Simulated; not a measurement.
**CrO2 (P4_2/mnm): comparison of magnetic orders, by script**

Program: an electronic-structure code through its Python package. Level of theory: DFT PBE+U, plane waves, PAW. These are calculated values, not measurements.

**1. Starting point**

The structure is tetragonal, space group P4_2/mnm (No. 136). The conventional cell has a = 4.421 Å, b = 4.421 Å, c = 2.917 Å, α = 90.00°, β = 90.00°, γ = 90.00°. Cr (site symmetry mmm) has 6 O at 1.88 to 1.92 Å as nearest neighbours. Around O (site symmetry m2m) lie 3 Cr at 1.88 to 1.92 Å.

The script holds or builds the structure itself.

**2. The script**

Contents of cro2_orders.py:

```python
# -*- coding: utf-8 -*-
"""Magnetic orders of CrO2 compared."""

import dft as az
import numpy as np
import pandas as pd


def count_gap(report):
    # lowest empty less highest filled band, counting bands; zero where they overlap
    return max(report.get("gap_by_band_count_ev") or 0.0, 0.0)

CELL = [
    (4.421, 0.0, 0.0),
    (0.0, 4.421, 0.0),
    (0.0, 0.0, 2.917),
]
ATOMS = [
    ("Cr", (0.0, 0.0, 0.0)),
    ("Cr", (0.5, 0.5, 0.5)),
    ("O", (0.301, 0.301, 0.0)),
    ("O", (0.199, 0.801, 0.5)),
    ("O", (0.699, 0.699, 0.0)),
    ("O", (0.801, 0.199, 0.5)),
]


def build(moments):
    crystal = az.Crystal(lattice=az.Lattice.of(CELL))
    for (symbol, position), moment in zip(ATOMS, moments):
        crystal = crystal.atom(symbol, position, moment=moment or None)
    return crystal

# starting moments in muB, one an atom
orders = {
    "FM": [3, 3, 0, 0, 0, 0],
    "AFM": [3, -3, 0, 0, 0, 0],
}

rows = []
for label, moments in orders.items():
    job = (
        build(moments).calculation()
        .functional("pbe")
        .pseudopotentials("paw")
        .kpoints(mesh=(6, 6, 8))
        .occupations("fermi_dirac", width=0.15)
        .hubbard("Cr", "d", u=2.9, j=0.9)
        .spin("collinear")
        .band_table()
    )
    r = job.run(threads=1).report
    rows.append((label, r["free_energy_ev"], r["magnetization_mub"], r["absolute_magnetization_mub"], max(abs(m) for m in r["site_moments_mub"]), count_gap(r)))
    print(label, "site moments:", [round(m, 2) for m in r["site_moments_mub"]])

# the same cell with no spin polarisation
plain = (
    build([0] * len(ATOMS)).calculation()
    .functional("pbe")
    .pseudopotentials("paw")
    .kpoints(mesh=(6, 6, 8))
    .occupations("fermi_dirac", width=0.15)
    .hubbard("Cr", "d", u=2.9, j=0.9)
    .band_table()
)
r = plain.run(threads=1).report
rows.append(("NM", r["free_energy_ev"], 0.0, 0.0, 0.0, count_gap(r)))

lowest = min(row[1] for row in rows)
rows = [(row[0], 1000 * (row[1] - lowest) / 2, *row[2:]) for row in sorted(rows, key=lambda row: row[1])]
print(pd.DataFrame(rows, columns=["order", "meV/magnetic atom", "net muB", "absolute muB", "largest site muB", "gap by band count eV"]).round(4).to_string(index=False))
print("lowest of these starts:", rows[0][0])
```

**3. The calls as engine input**

The package turns the script's settings into the engine's input (first run):

```yaml
crystal:
  lattice:
    - [4.421, 0.0, 0.0]
    - [0.0, 4.421, 0.0]
    - [0.0, 0.0, 2.917]
  atoms:
    - { symbol: Cr, position: [0.0, 0.0, 0.0], spin: 3.0 }
    - { symbol: Cr, position: [0.5, 0.5, 0.5], spin: 3.0 }
    - { symbol: O, position: [0.301, 0.301, 0.0] }
    - { symbol: O, position: [0.199, 0.801, 0.5] }
    - { symbol: O, position: [0.699, 0.699, 0.0] }
    - { symbol: O, position: [0.801, 0.199, 0.5] }
kpoints:
  mp_grid:
    grid: [6, 6, 8]
hamiltonian:
  xc: pbe
  pseudopotentials:
    kind: paw
  hubbard:
    - { species: Cr, l: d, u: 2.9, j: 0.9 }
magnetization:
  spin_polarized: true
scf:
  occupations:
    method: fermi_dirac
    width: 0.15
output:
  eigenvalues: true
```

**4. Launch**

The run is started by

```sh
> python cro2_orders.py
```

What time and memory should one allow on 1 thread of Intel Xeon 6975P-C (Granite Rapids), shared host?

About 4.4 min, with a peak of 1.5 GiB.
